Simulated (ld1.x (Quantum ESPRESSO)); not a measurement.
**Pseudopotential generation for Pm: TM, PBEsol**

Do these settings give a usable potential? It is generated, then checked for transferability, scattering, ghosts and hardness.

Program: ld1.x (Quantum ESPRESSO) 7.5. Reference atom: PBEsol, scalar-relativistic, spherical and spin-unpolarised. All values are calculated.

## Step 1: The atom and the settings

The settings as typed:

* element: promethium (Pm, Z = 61)
* type: norm-conserving Troullier–Martins (Kleinman–Bylander form)
* frozen core: [Xe]
* valence charge: 7
* reference configuration: 4f4 5d1 6s2 6p0
* partial waves: 6p (bound, empty): rc 3.35 bohr; 5d (bound): rc 2.25 bohr; 4f (bound): rc 1.00 bohr; 6s (bound): rc 3.85 bohr
* local potential: the s channel
* core correction: not asked for

The outer shells as boxes (Hund's rule for the drawing; the calculation is spin-unpolarised):

```
[Xe] core
4f [↑ ][↑ ][↑ ][↑ ][  ][  ][  ]
5d [↑ ][  ][  ][  ][  ]
6s [↑↓]
6p [  ][  ][  ]
```

The nodes and maxima of the atom's own shells, from an earlier all-electron run, set the scale for the radii.

All-electron outer shells of the reference configuration (PBEsol, scalar-relativistic, ld1.x):

```csv
shell,level (eV),outermost node (bohr),outermost maximum (bohr)
5s,-45.24,0.70,1.27
5p,-25.35,0.75,1.44
4f,-7.52,–,0.62
6s,-3.96,1.70,3.54
5d,-2.86,0.85,2.04
6p,-1.32,2.03,4.72
```

## Step 2: Generating the potential

Pm.in reads:

```
 &input
   title='Pm', zed=61., rel=1, dft='PBESOL', iswitch=3,
   config='[Xe] 4f4 5d1 6s2 6p0',
   nld=4, rlderiv=4.20, eminld=-3.0, emaxld=5.0, deld=0.02
 /
 &inputp
   pseudotype=2, tm=.true., lloc=0,
   nlcc=.false.,
   file_pseudopw='Pm.UPF', file_wfcaegen='ae.wfc', file_wfcncgen='nc.wfc', file_beta='beta', file_chi='chi'
 /
4
6P  2  1   0.00   0.00  3.35  3.35  0.0
5D  3  2   1.00   0.00  2.25  2.25  0.0
4F  4  3   4.00   0.00  1.00  1.00  0.0
6S  1  0   2.00   0.00  3.85  3.85  0.0
 &test
   configts(1)='4f4 5d1 6s2 6p0'
 /
```

Run with:

```console
$ ld1.x < Pm.in > Pm.out
```

The output, Pm.out (without the banner and most projector matrices):

```text
     Program LD1 v.7.5
     --------------------------- All-electron run ----------------------------

     Pm
     scalar relativistic calculation

     atomic number is 61.00
     dft =PBESOL   lsd =0 sic =0 latt =0  beta=0.20 tr2=1.0E-14
     Exchange-correlation= PBESOL
                           (   1   4  10   8   0   0   0)
     mesh =1259 r(mesh) = 100.89962 a.u. xmin = -7.00 dx = 0.01250
     1 Ry =  13.60569312 eV, c = 137.03599908

     n l     nl                  e(Ry)          e(Ha)          e(eV)
     1 0     1S 1( 2.00)     -3308.2434     -1654.1217    -45010.9443
     2 0     2S 1( 2.00)      -538.3126      -269.1563     -7324.1158
     2 1     2P 1( 6.00)      -480.8238      -240.4119     -6541.9405
     3 0     3S 1( 2.00)      -117.8146       -58.9073     -1602.9498
     3 1     3P 1( 6.00)       -99.7669       -49.8834     -1357.3974
     4 0     4S 1( 2.00)       -23.8134       -11.9067      -323.9975
     4 1     4P 1( 6.00)       -17.8791        -8.9395      -243.2575
     3 2     3D 1(10.00)       -75.0174       -37.5087     -1020.6636
     5 0     5S 1( 2.00)        -3.3248        -1.6624       -45.2355
     5 1     5P 1( 6.00)        -1.8632        -0.9316       -25.3503
     4 2     4D 1(10.00)        -9.4960        -4.7480      -129.2002
     4 3     4F 1( 4.00)        -0.5525        -0.2762        -7.5171
     5 2     5D 1( 1.00)        -0.2099        -0.1049        -2.8555
     6 0     6S 1( 2.00)        -0.2907        -0.1454        -3.9557
     6 1     6P 1( 0.00)        -0.0972        -0.0486        -1.3227

     final scf error:  8.0E-16 reached in  31 iterations

     Etot =  -20033.762463 Ry,  -10016.881231 Ha, -272573.224170 eV

     Ekin =   21368.085365 Ry,   10684.042682 Ha,  290727.612097 eV
     Encl =  -48695.043376 Ry,  -24347.521688 Ha, -662529.816789 eV
     Eh   =    7742.547606 Ry,    3871.273803 Ha,  105342.726718 eV
     Exc  =    -449.352057 Ry,    -224.676029 Ha,   -6113.746196 eV

     normalization and overlap integrals

     s(1S/1S) =  1.000000  <r> =   0.0232  <r2> =    0.0007  r(max) =   0.0148
     s(2S/2S) =  1.000000  <r> =   0.0990  <r2> =    0.0116  r(max) =   0.0843
     s(2P/2P) =  1.000000  <r> =   0.0871  <r2> =    0.0093  r(max) =   0.0673
     s(3S/3S) =  1.000000  <r> =   0.2607  <r2> =    0.0776  r(max) =   0.2379
     s(3P/3P) =  1.000000  <r> =   0.2589  <r2> =    0.0777  r(max) =   0.2350
     s(4S/4S) =  1.000000  <r> =   0.5921  <r2> =    0.3956  r(max) =   0.5497
     s(4P/4P) =  1.000000  <r> =   0.6265  <r2> =    0.4463  r(max) =   0.5779
     s(3D/3D) =  1.000000  <r> =   0.2363  <r2> =    0.0657  r(max) =   0.1924
     s(5S/5S) =  1.000000  <r> =   1.4162  <r2> =    2.2548  r(max) =   1.2701
     s(5P/5P) =  1.000000  <r> =   1.6502  <r2> =    3.0919  r(max) =   1.4393
     s(4D/4D) =  1.000000  <r> =   0.6850  <r2> =    0.5441  r(max) =   0.6000
     s(4F/4F) =  1.000000  <r> =   0.9597  <r2> =    1.2151  r(max) =   0.6229
     s(5D/5D) =  1.000000  <r> =   2.8675  <r2> =   10.0576  r(max) =   2.0424
     s(6S/6S) =  1.000000  <r> =   4.1355  <r2> =   19.3864  r(max) =   3.5400
     s(6P/6P) =  1.000000  <r> =   5.7006  <r2> =   37.4259  r(max) =   4.7191

     ------------------------ End of All-electron run ------------------------

     --------------------- Generating NC pseudopotential ---------------------

      Generating local pot.: lloc=0, matching radius rcloc =   3.8500

      Wfc   6P  rcut= 3.367  Using Troullier-Martins method

      Wfc   5D  rcut= 2.257  Using Troullier-Martins method

      Wfc   4F  rcut= 0.989  Using Troullier-Martins method

     ------------------- End of pseudopotential generation -------------------

     [... the all-electron block is printed once more ...]


     Computing logarithmic derivative in   4.19082

       Warning: n=4, l=3 expected 0 nodes, found 1
       Setting wfc to zero for this iteration
       (This warning will only be printed once per wavefunction)

     Message from routine run_pseudo:
     Warning: convergence not achieved
     Computing logarithmic derivative in   4.19082
     Computing the partial wave expansion
       no projector for channel:   0
     R is outside the sphere for l=    1 j= 0.00
     R is outside the sphere for l=    2 j= 0.00
     R is outside the sphere for l=    3 j= 0.00

     ---------------------- Testing the pseudopotential ----------------------

     Pm
     scalar relativistic calculation

     atomic number is 61.00   valence charge is  7.00
     dft =PBESOL   lsd =0 sic =0 latt =0  beta=0.20 tr2=1.0E-14
     mesh =1259 r(mesh) = 100.89962 xmin = -7.00 dx = 0.01250

     n l     nl             e AE (Ry)        e PS (Ry)    De AE-PS (Ry)
     4 3     4F   1( 4.00)       -0.55250       -0.55237       -0.00013
     3 2     5D   1( 1.00)       -0.20988       -0.20988       -0.00000
     1 0     6S   1( 2.00)       -0.29074       -0.29074        0.00000
     2 1     6P   1( 0.00)       -0.09722       -0.09722       -0.00000

     eps = 3.5E-11  iter =201

     Etot =  -20033.762463 Ry,  -10016.881231 Ha, -272573.224170 eV
     Etotps =   -26.510146 Ry,     -13.255073 Ha,    -360.688909 eV

     Ekin =     117.609529 Ry,      58.804764 Ha,    1600.159154 eV
     Encl =     -39.787415 Ry,     -19.893707 Ha,    -541.335353 eV
     Ehrt =      25.279810 Ry,      12.639905 Ha,     343.949344 eV
     Ecxc =      -5.910173 Ry,      -2.955086 Ha,     -80.411999 eV
     Epseu=    -123.701897 Ry,     -61.850949 Ha,   -1683.050055 eV

     ---------------------- End of pseudopotential test ----------------------
```

It took 4.7 s on 1 thread of Neoverse-V2, shared host. This counts the later configuration tests of the new file too.

All-electron and pseudo partial waves u(r) = r·R(r), from the program's wave files:

| r (bohr) | 6p AE | 6p PS |
| --- | --- | --- |
| 0.192 | -0.0767 | 0.0042 |
| 0.385 | 0.0812 | 0.0160 |
| 0.578 | 0.0930 | 0.0337 |
| 0.770 | -0.0238 | 0.0541 |
| 0.962 | -0.1323 | 0.0744 |
| 1.155 | -0.1879 | 0.0924 |
| 1.348 | -0.1917 | 0.1070 |
| 1.540 | -0.1586 | 0.1185 |
| 1.732 | -0.1034 | 0.1287 |
| 1.925 | -0.0371 | 0.1399 |
| 2.118 | 0.0324 | 0.1543 |
| 2.310 | 0.0997 | 0.1741 |
| 2.502 | 0.1626 | 0.2010 |
| 2.695 | 0.2200 | 0.2352 |
| 2.888 | 0.2710 | 0.2749 |
| 3.080 | 0.3152 | 0.3157 |
| 3.272 | 0.3531 | 0.3531 |
| 3.465 | 0.3851 | 0.3851 |
| 3.658 | 0.4111 | 0.4111 |
| 3.850 | 0.4316 | 0.4316 |
| 4.043 | 0.4471 | 0.4471 |
| 4.235 | 0.4580 | 0.4580 |
| 4.428 | 0.4647 | 0.4647 |
| 4.620 | 0.4677 | 0.4677 |
| 4.812 | 0.4673 | 0.4673 |
| 5.005 | 0.4640 | 0.4640 |

## Step 3: Testing the new file in other configurations

Pm.test.in reads:

```
 &input
   title='Pm', zed=61., rel=1, dft='PBESOL', iswitch=2,
   config='[Xe] 4f4 5d1 6s2 6p0'
 /
 &test
   file_pseudo='Pm.UPF', nconf=8,
   configts(1)='4f4 5d1 6s2 6p0',
   configts(2)='4f5 5d0 6s2 6p0',
   configts(3)='4f5 5d0 6s1 6p0',
   configts(4)='4f5 5d0 6s0 6p0',
   configts(5)='4f3 5d0 6s0 6p0',
   configts(6)='4f5 5d0.5 6s1.5 6p0',
   configts(7)='4f6 5d0 6s0 6p0',
   configts(8)='4f5 5d0 6s0 6p2'
 /
```

Run with:

```console
$ ld1.x < Pm.test.in > Pm.test.out
```

Pm.test.out, the pseudopotential blocks, each with the warnings that came before it:

```text
     Warning: convergence not achieved
     Warning: n=4, l=3 expected 0 nodes, found 1
     ---------------------- Testing the pseudopotential ----------------------

     Pm
     scalar relativistic calculation

     atomic number is 61.00   valence charge is  7.00
     dft =PBESOL   lsd =0 sic =0 latt =0  beta=0.20 tr2=1.0E-14
     mesh =1259 r(mesh) = 100.89962 xmin = -7.00 dx = 0.01250

     n l     nl             e AE (Ry)        e PS (Ry)    De AE-PS (Ry)
     4 3     4F   1( 4.00)       -0.55250       -0.55237       -0.00013
     3 2     5D   1( 1.00)       -0.20988       -0.20988       -0.00000
     1 0     6S   1( 2.00)       -0.29074       -0.29074        0.00000
     2 1     6P   1( 0.00)       -0.09722       -0.09722       -0.00000

     eps = 2.1E-09  iter =201

     Etot =  -20033.762463 Ry,  -10016.881231 Ha, -272573.224170 eV
     Etotps =   -26.510146 Ry,     -13.255073 Ha,    -360.688909 eV

     Ekin =     117.609529 Ry,      58.804764 Ha,    1600.159154 eV
     Encl =     -39.787415 Ry,     -19.893707 Ha,    -541.335353 eV
     Ehrt =      25.279810 Ry,      12.639905 Ha,     343.949343 eV
     Ecxc =      -5.910173 Ry,      -2.955086 Ha,     -80.411999 eV
     Epseu=    -123.701897 Ry,     -61.850949 Ha,   -1683.050055 eV

     ---------------------- End of pseudopotential test ----------------------

     Warning: convergence not achieved
     Warning: n=2, l=1 expected 0 nodes, found 1
     Warning: n=3, l=2 expected 0 nodes, found 2
     ---------------------- Testing the pseudopotential ----------------------

     Pm
     [...]
     n l     nl             e AE (Ry)        e PS (Ry)    De AE-PS (Ry)
     4 3     4F   1( 5.00)       -0.16088       -0.01448       -0.14640  !
     3 2     5D   1( 0.00)       -0.13369       -0.13369        0.00000
     1 0     6S   1( 2.00)       -0.26167       -0.00000       -0.26167  !
     2 1     6P   1( 0.00)       -0.08849       -0.08849        0.00000

     eps = 4.3E-01  iter =201

     Etot =  -20033.942866 Ry,  -10016.971433 Ha, -272575.678672 eV
     Etotps =    -2.410130 Ry,      -1.205065 Ha,     -32.791490 eV
     dEtot_ae =      -0.180403 Ry
     dEtot_ps =      24.100016 Ry,   Delta E=     -24.280418 Ry

     [...]
     ---------------------- End of pseudopotential test ----------------------

     Warning: convergence not achieved
     ---------------------- Testing the pseudopotential ----------------------

     Pm
     [...]
     n l     nl             e AE (Ry)        e PS (Ry)    De AE-PS (Ry)
     4 3     4F   1( 5.00)       -0.60282       -0.39461       -0.20821  !
     3 2     5D   1( 0.00)       -0.53494       -0.49590       -0.03904  !
     1 0     6S   1( 1.00)       -0.61061       -0.61412        0.00351
     2 1     6P   1( 0.00)       -0.38535       -0.39459        0.00924  !

     eps = 2.1E-10  iter =201

     Etot =  -20033.509903 Ry,  -10016.754951 Ha, -272569.787911 eV
     Etotps =   -26.160309 Ry,     -13.080154 Ha,    -355.929134 eV
     dEtot_ae =       0.252560 Ry
     dEtot_ps =       0.349837 Ry,   Delta E=      -0.097277 Ry

     [...]
     ---------------------- End of pseudopotential test ----------------------

     ---------------------- Testing the pseudopotential ----------------------

     Pm
     [...]
     n l     nl             e AE (Ry)        e PS (Ry)    De AE-PS (Ry)
     4 3     4F   1( 5.00)       -1.11842       -0.86607       -0.25234  !
     3 2     5D   1( 0.00)       -0.99548       -0.90994       -0.08555  !
     1 0     6S   1( 0.00)       -0.98657       -0.94011       -0.04646  !
     2 1     6P   1( 0.00)       -0.70339       -0.67944       -0.02395  !

     eps = 2.2E-15  iter = 12

     Etot =  -20032.713119 Ry,  -10016.356560 Ha, -272558.947124 eV
     Etotps =   -25.376455 Ry,     -12.688228 Ha,    -345.264262 eV
     dEtot_ae =       1.049344 Ry
     dEtot_ps =       1.133691 Ry,   Delta E=      -0.084347 Ry

     [...]
     ---------------------- End of pseudopotential test ----------------------

     ---------------------- Testing the pseudopotential ----------------------

     Pm
     [...]
     n l     nl             e AE (Ry)        e PS (Ry)    De AE-PS (Ry)
     4 3     4F   1( 3.00)       -3.74272       -4.12053        0.37781  !
     3 2     5D   1( 0.00)       -2.68218       -2.66309       -0.01909  !
     1 0     6S   1( 0.00)       -2.24589       -2.21021       -0.03568  !
     2 1     6P   1( 0.00)       -1.80471       -1.78589       -0.01882  !

     eps = 3.6E-15  iter =  7

     Etot =  -20027.980369 Ry,  -10013.990185 Ha, -272494.554777 eV
     Etotps =   -20.548382 Ry,     -10.274191 Ha,    -279.574974 eV
     dEtot_ae =       5.782094 Ry
     dEtot_ps =       5.961764 Ry,   Delta E=      -0.179671 Ry

     [...]
     ---------------------- End of pseudopotential test ----------------------

     Warning: convergence not achieved
     ---------------------- Testing the pseudopotential ----------------------

     Pm
     [...]
     n l     nl             e AE (Ry)        e PS (Ry)    De AE-PS (Ry)
     4 3     4F   1( 5.00)       -0.11708       -0.01054       -0.10654  !
     3 2     5D   1( 0.50)       -0.10807       -0.02142       -0.08665  !
     1 0     6S   1( 1.50)       -0.24536       -0.00000       -0.24536  !
     2 1     6P   1( 0.00)       -0.08059       -0.08059        0.00000

     eps = 3.2E-01  iter =201

     Etot =  -20033.876462 Ry,  -10016.938231 Ha, -272574.775213 eV
     Etotps =    -1.417497 Ry,      -0.708749 Ha,     -19.286035 eV
     dEtot_ae =      -0.114000 Ry
     dEtot_ps =      25.092648 Ry,   Delta E=     -25.206648 Ry

     [...]
     ---------------------- End of pseudopotential test ----------------------

     BEWARE! Errors in PS-KS equations
     Warning: n=1, l=0 expected 0 nodes, found 1
     ---------------------- Testing the pseudopotential ----------------------

     Pm
     [...]
     n l     nl             e AE (Ry)        e PS (Ry)    De AE-PS (Ry)
     4 3     4F   1( 6.00)       -0.22725       -0.07402       -0.15324  !
     3 2     5D   1( 0.00)       -0.38416       -0.38416        0.00000
     1 0     6S   1( 0.00)       -0.51002       -0.51002        0.00000
     2 1     6P   1( 0.00)       -0.31481       -0.31481        0.00000

     eps = 5.9E-24  iter =  4

     Etot =  -20033.348257 Ry,  -10016.674128 Ha, -272567.588609 eV
     Etotps =    -0.444114 Ry,      -0.222057 Ha,      -6.042484 eV
     dEtot_ae =       0.414206 Ry
     dEtot_ps =      26.066031 Ry,   Delta E=     -25.651825 Ry

     [...]
     ---------------------- End of pseudopotential test ----------------------

     ---------------------- Testing the pseudopotential ----------------------

     Pm
     [...]
     n l     nl             e AE (Ry)        e PS (Ry)    De AE-PS (Ry)
     4 3     4F   1( 5.00)       -0.33564       -0.13107       -0.20457  !
     3 2     5D   1( 0.00)       -0.26439       -0.22030       -0.04409  !
     1 0     6S   1( 0.00)       -0.35248       -0.34783       -0.00465
     2 1     6P   1( 2.00)       -0.16416       -0.16603        0.00187

     eps = 1.3E-15  iter = 21

     Etot =  -20033.581779 Ry,  -10016.790890 Ha, -272570.765842 eV
     Etotps =   -26.243075 Ry,     -13.121537 Ha,    -357.055220 eV
     dEtot_ae =       0.180684 Ry
     dEtot_ps =       0.267071 Ry,   Delta E=      -0.086387 Ry

     [...]
     ---------------------- End of pseudopotential test ----------------------
```

3 tests gave no usable energy difference (4f5 5d0 6s2 6p0; 4f5 5d0.5 6s1.5 6p0; 4f6 5d0 6s0 6p0).

Excitation and ionisation energies from 4f4 5d1 6s2 6p0, with the error of the potential. A star marks tests that logged a warning.

| valence configuration | charge | ΔE all-electron (eV) | error AE − PS (meV) |
| --- | --- | --- | --- |
| 4f5 5d0 6s1 6p0 * | +1 | 3.436 | -1324 |
| 4f5 5d0 6s0 6p0 | +2 | 14.277 | -1148 |
| 4f3 5d0 6s0 6p0 | +4 | 78.669 | -2445 |
| 4f5 5d0 6s0 6p2 | 0 | 2.458 | -1175 |

## Step 4: Scattering by logarithmic derivatives

Taken from the files of the generation run. The phase is arctan(r·u′/u) with u = r·R, unwrapped, with energies in Ry. A pole is an energy at which the radial function vanishes at the test radius. The pseudo phase is shifted by a multiple of π to meet the all-electron one at the reference energy. Levels narrower than the energy grid can be missing from the poles. The last column is the largest difference on the grid between −1 and +1 Ry.

```tsv
channel	radius (bohr)	reference (Ry)	poles AE	poles PS	window around the reference with phases within 0.05 rad (Ry)	largest difference near zero (rad)
s	4.19	-0.29	0.39, 3.85	0.36, 2.56	below 0.9	0.037
p	4.19	-0.10	-1.85, 1.05, 4.72	0.90, 4.30	-1.8 to 1.1	0.035
d	4.19	-0.21	-0.04, 2.33	-0.03, 2.82	below 0.5	0.264
f	4.19	-0.55	-0.55, 1.61, 4.34	-0.55, 2.32	below 0.2	0.809
```

Phases (rad) along the scan:

| E (Ry) | f AE | f PS | p AE | p PS |
| --- | --- | --- | --- | --- |
| -3.00 | 1.439 | 1.440 | 1.423 | -1.717 |
| -2.52 | 1.429 | 1.429 | 1.406 | -1.733 |
| -2.04 | 1.415 | 1.415 | 1.370 | -1.754 |
| -1.56 | 1.396 | 1.397 | -1.772 | -1.785 |
| -1.08 | 1.369 | 1.370 | -1.833 | -1.840 |
| -0.60 | 1.298 | 1.302 | -1.962 | -1.967 |
| -0.12 | -1.895 | -1.881 | -2.599 | -2.599 |
| 0.36 | -2.171 | -2.079 | -4.369 | -4.393 |
| 0.84 | -3.950 | -3.141 | -4.657 | -4.692 |
| 1.32 | -4.604 | -4.384 | -4.767 | -4.839 |
| 1.80 | -4.768 | -4.613 | -4.869 | -5.121 |
| 2.28 | -4.937 | -4.707 | -5.089 | -7.079 |
| 2.76 | -6.008 | -4.772 | -6.720 | -7.646 |
| 3.24 | -7.602 | -4.844 | -7.605 | -7.760 |
| 3.72 | -7.769 | -4.978 | -7.748 | -7.813 |
| 4.20 | -7.838 | -5.656 | -7.810 | -7.848 |
| 4.68 | -7.890 | -7.441 | -7.851 | -7.876 |

## Step 5: Cutoff and ghost test in a Bessel basis

A separate test, outside the generator: the pseudo-atom's Hamiltonian at the reference potential is diagonalised in spherical Bessel functions j_l(qr) that vanish at 20 bohr, with q² up to the cutoff.

All-electron valence levels (Ry): 6p -0.0972, 5d -0.2099, 4f -0.5525, 6s -0.2907. The lowest levels of each channel (Ry) by cutoff; the last column sums, over occupied levels, occupation times the distance from the level at 400 Ry. A positive value at high cutoff is not a bound level.

| cutoff (Ry) | p #1 | d #1 | f #1 | s #1 | Σ f·Δε (mRy) |
| --- | --- | --- | --- | --- | --- |
| 8 | -0.0959 | -0.1577 | 0.0956 | -0.2905 | 2644.1 |
| 18 | -0.0971 | -0.2098 | 0.0956 | -0.2907 | 2591.5 |
| 35 | -0.0972 | -0.2099 | 0.0956 | -0.2907 | 2591.4 |
| 55 | -0.0972 | -0.2099 | 0.0956 | -0.2907 | 2591.4 |
| 90 | -0.0972 | -0.2099 | 0.0956 | -0.2907 | 2591.4 |
| 140 | -0.0972 | -0.2099 | 0.0955 | -0.2907 | 2591.1 |
| 230 | -0.0972 | -0.2099 | -0.5063 | -0.2907 | 183.8 |
| 300 | -0.0972 | -0.2099 | -0.5506 | -0.2907 | 6.6 |
| 400 | -0.0972 | -0.2099 | -0.5522 | -0.2907 | 0.0 |

The sum stays within 10 mRy from 300 Ry and within 1 mRy only somewhere over 300 Ry. The sum leaves out empty levels, which can need more. Ghost test: no level below the all-electron spectrum of its channel (p, d, f, s tested).

## Step 6: Summary of results

| quantity | value |
| --- | --- |
| cutoffs for 10 and 1 mRy, occupied levels | 300 Ry and over 300 Ry |
| bound ghosts | none found |
| largest test error (AE − PS) | -2445 meV, for 4f3 5d0 6s0 6p0 (3 tests unsolved) |
| largest phase difference near zero energy, channels read | 0.809 rad |

What this shows: The worst unpolarised test, 4f3 5d0 6s0 6p0, is off by 2445 meV on 78.7 eV; by total energies transferability rates as poor. That test lies far up in energy; among those under 40 eV, nearer to bonding, the largest error is 1324 meV. Of the tests 3 gave no usable energy difference, which is a warning in itself. It counts as very hard, with 300 Ry needed at the looser tolerance. The tighter tolerance needs over 300 Ry, and converged work needs a cutoff nearer that. The slowest occupied level is 4f: taken alone it needs over 300 Ry to come within 1 mRy, against 18 Ry for 5d. No bound ghost shows below the valence levels. Near zero energy the largest phase difference among the channels read is 0.81 rad, in the f channel. These are tests on the free atom; a crystal test is still owed.
